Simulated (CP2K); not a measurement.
**CH5B2N (SMILES B/C=N\B) at GFN1-xTB**

What is the vertical electron affinity of CH5B2N at GFN1-xTB? 

Program for the calculation: CP2K 2026.2.

1 further run of the same task is left out (set aside as unsound or not needed).

### 1 Starting point

CH5B2N: 9 atoms, total charge 0, spin state singlet. SMILES: `B/C=N\B`. Geometry: relaxed at GFN2-xTB.

Bond lengths: B1–C2 1.551 Å, C2–N3 1.259 Å, N3–B4 1.323 Å, B1–H5 1.169 Å, B1–H6 1.167 Å, C2–H7 1.097 Å, B4–H8 1.172 Å, B4–H9 1.171 Å. Angles: B1–C2–N3 123.6°, C2–N3–B4 177.7°, B1–C2–H7 120.3°, N3–C2–H7 116.1°, C2–B1–H5 119.6°, C2–B1–H6 119.3°, N3–B4–H8 119.0°, N3–B4–H9 119.1°, H5–B1–H6 121.1°, H8–B4–H9 121.9°.

### 2 The energy at GFN1-xTB

The input, molecule.pdb:

```
HETATM    1 B    MOL A   1       0.540   1.415  -0.948  1.00  0.00           B
HETATM    2 C    MOL A   1       0.524  -0.108  -0.654  1.00  0.00           C
HETATM    3 N    MOL A   1      -0.128  -0.629   0.289  1.00  0.00           N
HETATM    4 B    MOL A   1      -0.838  -1.129   1.287  1.00  0.00           B
HETATM    5 H    MOL A   1       1.086   1.813  -1.902  1.00  0.00           H
HETATM    6 H    MOL A   1      -0.001   2.144  -0.215  1.00  0.00           H
HETATM    7 H    MOL A   1       1.098  -0.799  -1.284  1.00  0.00           H
HETATM    8 H    MOL A   1      -1.946  -1.456   1.088  1.00  0.00           H
HETATM    9 H    MOL A   1      -0.335  -1.252   2.337  1.00  0.00           H
END
```

The input, mol.inp:

```
&global
   project mol
   run_type ENERGY
   print_level MEDIUM
&end global

&force_eval
   method QS
   &dft
      # Quickstep
      &qs
         method XTB
         eps_default 1.0E-10
         &xtb
            gfn_type TBLITE
            &tblite
               method GFN1
            &end tblite
            check_atomic_charges F
         &end xtb
      &end qs
      # isolated system
      &poisson
         periodic NONE
         poisson_solver ANALYTIC
      &end poisson
      # self-consistent field
      &scf
         scf_guess ATOMIC
         eps_scf 1.0E-07
         max_scf 150
         added_mos 4
         &diagonalization
            algorithm STANDARD
         &end diagonalization
         &mixing
            method DIRECT_P_MIXING
            alpha 0.4
         &end mixing
         &smear ON
            method FERMI_DIRAC
            electronic_temperature [K] 300
         &end smear
      &end scf
      &print
         &moments
            periodic F
            reference COM
            max_moment 1
         &end moments
         &mo ON
            energies T
            occupation_numbers T
            ndigits 6
            &each
               qs_scf 0
            &end each
            add_last NUMERIC
         &end mo
         &hirshfeld OFF
         &end hirshfeld
      &end print
   &end dft
   # structure
   &subsys
      # box in angstrom
      &cell
         abc 11 11.6 12.2
         periodic NONE
      &end cell
      &topology
         coord_file_name molecule.pdb
         coord_file_format PDB
         conn_file_format OFF
         &center_coordinates
         &end center_coordinates
      &end topology
   &end subsys
&end force_eval
```

The run is started by

```sh
$ OMP_NUM_THREADS=1 cp2k.psmp -i mol.inp > mol.out 2>&1
```

The log of the run:

```text
CP2K| version string:                                       CP2K version 2026.2
[...]
 GLOBAL| Method name                                                        CP2K
[...]
 GLOBAL| Run type                                                         ENERGY
[...]
                             - Atoms:                                          9
[...]
                             - Spherical basis functions:                     26
[...]
 Number of electrons:                                                         20
[...]
  *** SCF run converged in    12 steps ***
[...]
  Fermi energy:                                                -0.36372170422015
[...]
 TB_DIPOLE| Moment [Debye]          0.31797309      -0.00548728      -0.40223403
 TB_DIPOLE| Derivative [a.u.]       0.00000000       0.00000000       0.00000000
[...]
 ENERGY| Total FORCE_EVAL ( QS ) energy [hartree]            -10.720770764181184
[...]
```

Run time: 0.95 s. Hardware: 1 thread of Intel Xeon 6975P-C (Granite Rapids), shared host; peak memory 0.19 GiB.

### 3 The doublet anion

molecule.pdb is that of step 2.

The input, calc.inp:

```
&global
 project calc
 run_type ENERGY
 print_level MEDIUM
&end global

&force_eval
 method QUICKSTEP
 &dft
  charge -1
  multiplicity 2
  spin_polarized T
  &qs
   method XTB
   eps_default 1.0E-10
   &xtb
    gfn_type TBLITE
    &tblite
     method GFN1
    &end tblite
    check_atomic_charges F
   &end xtb
  &end qs
  &poisson
   periodic NONE
   poisson_solver ANALYTIC
  &end poisson
  &scf
   scf_guess ATOMIC
   eps_scf 1.0E-07
   max_scf 150
   added_mos 4
   &diagonalization
    algorithm STANDARD
   &end diagonalization
   &mixing
    method DIRECT_P_MIXING
    alpha 0.4
   &end mixing
   &smear ON
    method FERMI_DIRAC
    electronic_temperature [K] 300
   &end smear
  &end scf
  ! extra output
  &print
   &moments
    periodic F
    reference COM
    max_moment 1
   &end moments
   &mo ON
    energies T
    occupation_numbers T
    ndigits 6
    &each
     qs_scf 0
    &end each
    add_last NUMERIC
   &end mo
   &hirshfeld OFF
   &end hirshfeld
  &end print
 &end dft
 &subsys
  &cell
   abc 11 11.6 12.2
   periodic NONE
  &end cell
  &topology
   coord_file_name molecule.pdb
   coord_file_format PDB
   conn_file_format OFF
   &center_coordinates
   &end center_coordinates
  &end topology
 &end subsys
&end force_eval
```

The run is started by

```sh
$ OMP_NUM_THREADS=1 cp2k.psmp -i calc.inp -o calc.out
```

The log of the run:

```text
CP2K| version string:                                       CP2K version 2026.2
[...]
 GLOBAL| Method name                                                        CP2K
[...]
 GLOBAL| Run type                                                         ENERGY
[...]
                             - Atoms:                                          9
[...]
                             - Spherical basis functions:                     26
[...]
 Number of electrons:                                                         11
[...]
  *** SCF run converged in    16 steps ***
[...]
  Fermi energy:                                                -0.09032875874972
[...]
 TB_DIPOLE| Moment [Debye]          0.19014711      -1.69243596       0.08865848
 TB_DIPOLE| Derivative [a.u.]       0.00000000       0.00000000       0.00000000
[...]
 ENERGY| Total FORCE_EVAL ( QS ) energy [hartree]            -10.935193198839622
[...]
```

Run time: 0.93 s. Hardware: 1 thread of Intel Xeon 6975P-C (Granite Rapids), shared host; peak memory 0.19 GiB.

### 4 Outcome

Level: GFN1-xTB.

| quantity | value |
| --- | --- |
| singlet CH5B2N: total energy | -10.72077 Eh |
| singlet CH5B2N: dipole moment (from atomic charges alone) | 0.51 D |
| singlet CH5B2N: HOMO energy | -11.43 eV |
| singlet CH5B2N: LUMO energy | -9.00 eV |
| singlet CH5B2N: HOMO–LUMO gap | 2.42 eV |
| doublet anion: total energy | -10.93519 Eh |
| doublet anion: HOMO energy (highest over α and β) | -2.71 eV |
| doublet anion: LUMO energy (lowest over α and β) | -2.20 eV |
| vertical electron affinity (to the doublet anion) | 5.835 eV |

At fixed nuclei the extra electron is bound by 5.83 eV (563 kJ/mol). A minimal valence basis can't be trusted even for the sign of an electron affinity. xTB total energies overstate such differences by several eV unless an empirical shift is taken off; none is applied here. The dipole (singlet CH5B2N) comes from point charges on the atoms alone, without atomic dipoles, so it is partial.
